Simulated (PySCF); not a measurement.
# C7H6N2: NMR shifts and electronic excitations in gas and solvents

Aim: compute the NMR shifts and electronic excitations of C7H6N2 (`c1ccc2[nH]ncc2c1`), and see what a dielectric continuum does where one was used.

The runs use PySCF 2.14.0, with density-fitted response routines of our own; the level of theory stands in each step. All values are computed, except where a source is named. Atoms count from 0, in the outputs and in this text.

## (1) The starting structure

15 atoms, charge 0, multiplicity 1; geometry from: GFN2-xTB. The atoms were then displaced at random by about 0.01 Å, so the start is not that level's minimum.

Bonds of the start (Å): C0–C1 1.38, C1–C2 1.36, C2–C3 1.44, C3–N4 1.32, N4–N5 1.35, N5–C6 1.29, C6–C7 1.41, C7–C8 1.41, C8–C0 1.37, C7–C3 1.42, C0–H9 1.11, C1–H10 1.08, C2–H11 1.08, N4–H12 0.98, C6–H13 1.07, C8–H14 1.06.

## (2) Optimising the geometry at PBE0-D3(BJ)/def2-SVP

The job: settings as JSON, then the geometry in Å.

```
{"job": {"xc": "PBE0", "basis": "def2-SVP", "d3": "d3bj", "grid": 1, "shake": 0.01, "kind": "geom"}, "charge": 0, "multiplicity": 1}
C     -1.878210     0.523110     0.038640
C     -1.785040    -0.852920     0.003320
C     -0.573400    -1.472880    -0.030970
C      0.604900    -0.648120    -0.024430
N      1.898600    -0.930130    -0.053900
N      2.636720     0.199760    -0.035300
C      1.824120     1.206070    -0.003340
C      0.481750     0.768210     0.001440
C     -0.795420     1.370360     0.054480
H     -2.889560     0.981400     0.066730
H     -2.686690    -1.450570     0.013950
H     -0.456580    -2.545080    -0.037700
H      2.325990    -1.811720    -0.073970
H      2.169700     2.215770     0.015960
H     -0.892220     2.429370     0.057840
```

Launch:

```sh
$ OMP_NUM_THREADS=1 python probes_run.py task.json out
```

This one command runs all jobs of the session in turn.

Standard output:

```text
step   0  E = -379.14491267  max force = 0.064353
step   1  E = -379.15290840  max force = 0.010506
step   2  E = -379.15293983  max force = 0.006597
step   3  E = -379.15315274  max force = 0.002916
step   4  E = -379.15318452  max force = 0.001014
step   5  E = -379.15318548  max force = 0.000608
step   6  E = -379.15318830  max force = 0.000172
optimisation converged
```

Run time: 64 s. Hardware: 1 thread of AMD EPYC 7B13, shared host; peak memory 0.64 GiB.

Relaxation path:

```
step  energy from step 0 (eV)  largest force component (eV/Å)
   0                   0.0000                          3.3092
   1                  -0.2176                          0.5402
   2                  -0.2184                          0.3392
   3                  -0.2242                          0.1499
   4                  -0.2251                          0.0521
   5                  -0.2251                          0.0313
   6                  -0.2252                          0.0088
```

Close pairs (by a distance rule), those that changed most:

```
  bond  before (Å)  after (Å)  change (Å)
 C3–N4       1.324      1.362      +0.038
 C2–C3       1.438      1.403      -0.035
 C0–C1       1.380      1.413      +0.034
N4–H12       0.980      1.010      +0.030
C8–H14       1.063      1.092      +0.029
 C1–C2       1.361      1.384      +0.023
C6–H13       1.067      1.089      +0.022
 N5–C6       1.294      1.315      +0.021
```

The final coordinates are the input of the step that follows.

```
                         at the end point                value
  point group (found at 0.08 Å tolerance)                   Cs
rotational constants (GHz, main isotopes)  3.996, 1.637, 1.161
                        dipole moment (D)                 1.73
```

## (3) Nuclear shieldings: PBE0/pcSseg-1 in chloroform

The job: settings as JSON, then the geometry in Å.

```
{"job": {"kind": "nmr", "xc": "PBE0", "basis": "pcSseg-1", "solvent": "chloroform", "pop": true}, "charge": 0, "multiplicity": 1}
C     -2.071067     0.193704     0.012015
C     -1.942489    -1.213572    -0.000421
C     -0.704246    -1.832057    -0.029630
C      0.422512    -0.996621    -0.046460
N      1.758740    -1.259012    -0.074639
N      2.506517    -0.149999    -0.081630
C      1.670913     0.864856    -0.057895
C      0.314633     0.416126    -0.034228
C     -0.957196     1.014652    -0.004554
H     -3.069877     0.635074     0.035300
H     -2.845400    -1.828687     0.013481
H     -0.612448    -2.920027    -0.039199
H      2.211891    -2.161700    -0.091476
H      2.050693     1.885908    -0.058146
H     -1.061656     2.101936     0.005406
```

With the program's defaults for keys left out, this is: GIAO PBE0/pcSseg-1 NMR shielding, non-relativistic, IEF-PCM chloroform.

Standard output:

```text
coarse grid: 13448 points
cycle   1  E = -379.2823191287  dE =  1.851e+00  |g| = 3.680e-01  |ddm| = 4.078e+00
cycle   2  E = -379.2666993658  dE =  1.562e-02  |g| = 4.648e-01  |ddm| = 9.617e-01
cycle   3  E = -379.3181063239  dE = -5.141e-02  |g| = 9.735e-02  |ddm| = 4.514e-01
cycle   4  E = -379.3200078050  dE = -1.901e-03  |g| = 3.600e-02  |ddm| = 1.159e-01
cycle   5  E = -379.3202798196  dE = -2.720e-04  |g| = 1.125e-02  |ddm| = 3.794e-02
cycle   6  E = -379.3203047221  dE = -2.490e-05  |g| = 3.714e-03  |ddm| = 1.209e-02
cycle   7  E = -379.3203076505  dE = -2.928e-06  |g| = 9.960e-04  |ddm| = 5.186e-03
final grid: 132672 points
cycle   8  E = -379.3692056545  dE = -3.735e-05  |g| = 6.832e-03  |ddm| = 5.341e-02
cycle   9  E = -379.3692058734  dE = -2.189e-07  |g| = 7.004e-03  |ddm| = 1.564e-02
cycle  10  E = -379.3692175114  dE = -1.164e-05  |g| = 1.244e-03  |ddm| = 7.473e-03
cycle  11  E = -379.3692178733  dE = -3.619e-07  |g| = 2.869e-04  |ddm| = 1.244e-03
cycle  12  E = -379.3692178900  dE = -1.664e-08  |g| = 9.768e-05  |ddm| = 3.195e-04
cycle  13  E = -379.3692178920  dE = -2.098e-09  |g| = 3.447e-05  |ddm| = 1.219e-04
cycle  14  E = -379.3692178923  dE = -2.450e-10  |g| = 1.230e-05  |ddm| = 3.868e-05
converged SCF energy = -379.3692178923

GIAO shielding tensors (ppm)
atom      isotropic    diamagn.    paramagn.     s11        s22        s33       span
  0 C       58.262     253.438    -195.176    -48.720     47.137    176.368    225.087
  1 C       52.185     253.315    -201.130    -56.838     37.259    176.135    232.973
  2 C       70.290     251.640    -181.350    -18.468     53.284    176.053    194.521
  3 C       41.627     252.248    -210.622    -31.587      6.186    150.280    181.867
  4 N       65.131     329.143    -264.012    -21.042     92.374    124.062    145.105
  5 N      -76.591     324.243    -400.833   -323.653    -90.042    183.923    507.577
  6 C       47.008     245.248    -198.239    -38.196     50.409    128.811    167.007
  7 C       57.468     260.107    -202.638     -7.044     13.296    166.154    173.197
  8 C       57.686     247.271    -189.585    -40.808     37.879    175.988    216.797
  9 H       23.759      29.335      -5.575     19.575     25.116     26.587      7.012
 10 H       23.577      28.721      -5.144     19.416     24.714     26.599      7.183
 11 H       23.469      29.398      -5.929     18.356     25.170     26.882      8.526
 12 H       21.573      32.922     -11.349     13.916     23.762     27.040     13.124
 13 H       23.174      29.145      -5.972     19.229     24.598     25.695      6.466
 14 H       23.178      30.529      -7.351     18.449     24.547     26.537      8.088
```

Run time: 21 s. Hardware: 1 thread of AMD EPYC 7B13, shared host; peak memory 1.2 GiB.

Shifts follow as δ = σ(reference) − σ, with reference shieldings (ppm) from runs at the same level and on the same kind of geometry: 1H TMS 31.25, 13C TMS 185.2, 15N NH3 267.8. The references are single molecules in the same continuum, so shifts against H2O, NH3, PH3, H3PO4 or CFCl3 are not on the usual liquid scales and can be off by tens of ppm.

```
atoms                                         environment  σ (ppm)  δ (ppm)
   C3                         ring-fusion aromatic carbon     41.6    143.5
   C6                 aromatic CH next to a ring nitrogen     47.0    138.2
   C1                                         aromatic CH     52.2    133.0
   C7                         ring-fusion aromatic carbon     57.5    127.7
   C8                                         aromatic CH     57.7    127.5
   C0                                         aromatic CH     58.3    126.9
   C2                                         aromatic CH     70.3    114.9
  H12            hydrogen on a pyrrole-type ring nitrogen    21.57     9.67
  H13  hydrogen on an aromatic CH next to a ring nitrogen    23.17     8.07
  H14                          hydrogen on an aromatic CH    23.18     8.07
  H11                          hydrogen on an aromatic CH    23.47     7.78
  H10                          hydrogen on an aromatic CH    23.58     7.67
   H9                          hydrogen on an aromatic CH    23.76     7.49
   N5                  pyridine-type nitrogen of an azole    -76.6    344.4
   N4                          pyrrole-type ring nitrogen     65.1    202.7
```

Charges from the same density, by scheme (e):

```
atoms  Mulliken    IAO  Hirshfeld  ESP fit
   C0     -0.11  -0.18      -0.07    -0.22
   C1     -0.10  -0.15      -0.05    -0.05
   C2     -0.02  -0.19      -0.06    -0.41
   C3      0.32   0.07       0.03     0.23
   N4     -0.33  -0.14      -0.03    -0.03
   N5     -0.24  -0.24      -0.16    -0.49
   C6      0.20  -0.09      -0.03     0.05
   C7     -0.42  -0.07      -0.04    -0.02
   C8     -0.03  -0.15      -0.05    -0.23
```

Mayer bond orders: C0–C1 1.34, C1–C2 1.52, C2–C3 1.32, C3–N4 1.00, N4–N5 1.19, N5–C6 1.60, C6–C7 1.26, C7–C8 1.27, C8–C0 1.53, C7–C3 1.15.

Ring of atoms C0, C1, C2, C3, C7, C8: NICS(0) -9.8, NICS(1) -11.8, NICS(1)zz -29.5 ppm (means of both faces).

Ring of atoms C3, N4, N5, C6, C7: NICS(0) -13.8, NICS(1) -12.8, NICS(1)zz -33.2 ppm (means of both faces).

## (4) NMR shieldings: WP04/pcSseg-1 in chloroform

Settings changed since step 3:

```diff
@@ -1,2 +1,2 @@
-{"job": {"kind": "nmr", "xc": "PBE0", "basis": "pcSseg-1", "solvent": "chloroform", "pop": true}, "charge": 0, "multiplicity": 1}
+{"job": {"kind": "nmr", "xc": "WP04", "basis": "pcSseg-1", "solvent": "chloroform", "pop": false}, "charge": 0, "multiplicity": 1}
 C     -2.071067     0.193704     0.012015
```

With the program's defaults for keys left out, this is: GIAO WP04/pcSseg-1 NMR shielding, non-relativistic, IEF-PCM chloroform.

Standard output:

```text
coarse grid: 13448 points
cycle   1  E = -388.6009269379  dE =  1.610e+00  |g| = 5.605e-01  |ddm| = 4.155e+00
cycle   2  E = -388.5892308034  dE =  1.170e-02  |g| = 6.076e-01  |ddm| = 1.402e+00
cycle   3  E = -388.6818386233  dE = -9.261e-02  |g| = 1.412e-01  |ddm| = 6.936e-01
cycle   4  E = -388.6859822540  dE = -4.144e-03  |g| = 4.805e-02  |ddm| = 1.415e-01
cycle   5  E = -388.6865053521  dE = -5.231e-04  |g| = 1.316e-02  |ddm| = 5.486e-02
cycle   6  E = -388.6865392073  dE = -3.386e-05  |g| = 6.321e-03  |ddm| = 1.488e-02
cycle   7  E = -388.6865476421  dE = -8.435e-06  |g| = 2.144e-03  |ddm| = 6.838e-03
final grid: 132672 points
cycle   8  E = -388.7623798965  dE = -6.179e-05  |g| = 7.689e-03  |ddm| = 6.726e-02
cycle   9  E = -388.7623712204  dE =  8.676e-06  |g| = 9.786e-03  |ddm| = 1.896e-02
cycle  10  E = -388.7623938283  dE = -2.261e-05  |g| = 2.776e-03  |ddm| = 1.143e-02
cycle  11  E = -388.7623955254  dE = -1.697e-06  |g| = 3.376e-04  |ddm| = 2.612e-03
cycle  12  E = -388.7623955390  dE = -1.359e-08  |g| = 2.311e-04  |ddm| = 4.247e-04
cycle  13  E = -388.7623955510  dE = -1.196e-08  |g| = 5.093e-05  |ddm| = 1.943e-04
cycle  14  E = -388.7623955514  dE = -4.352e-10  |g| = 2.536e-05  |ddm| = 5.463e-05
converged SCF energy = -388.7623955514

GIAO shielding tensors (ppm)
atom      isotropic    diamagn.    paramagn.     s11        s22        s33       span
  0 C       45.939     254.169    -208.230    -60.949     35.678    163.089    224.038
  1 C       40.144     253.733    -213.590    -68.888     26.533    162.786    231.674
  2 C       58.042     253.574    -195.533    -30.536     42.157    162.503    193.039
  3 C       26.995     254.692    -227.698    -47.085     -7.884    135.952    183.036
  4 N       53.106     329.610    -276.504    -34.751     83.090    110.977    145.728
  5 N      -89.848     323.461    -413.309   -330.696   -102.156    163.308    494.004
  6 C       32.957     248.026    -215.069    -54.603     36.025    117.448    172.051
  7 C       43.522     259.730    -216.207    -21.438     -0.098    152.102    173.540
  8 C       46.041     250.202    -204.160    -52.040     27.674    162.490    214.531
  9 H       24.375      29.667      -5.292     20.365     25.433     27.326      6.961
 10 H       24.208      28.883      -4.674     20.234     25.057     27.334      7.100
 11 H       24.125      29.987      -5.862     19.214     25.509     27.653      8.439
 12 H       21.951      32.592     -10.641     14.689     24.206     26.958     12.269
 13 H       23.652      30.029      -6.376     19.973     24.693     26.291      6.318
 14 H       23.846      31.617      -7.771     19.306     24.941     27.291      7.985
```

It took 19 s on 1 thread of AMD EPYC 7B13, shared host; peak memory 1.2 GiB.

This run: δ C3 146.1, C6 140.2, C1 133.0, C7 129.6, H12 9.60, H13 7.90 ppm.

[end of part 1 of 2]
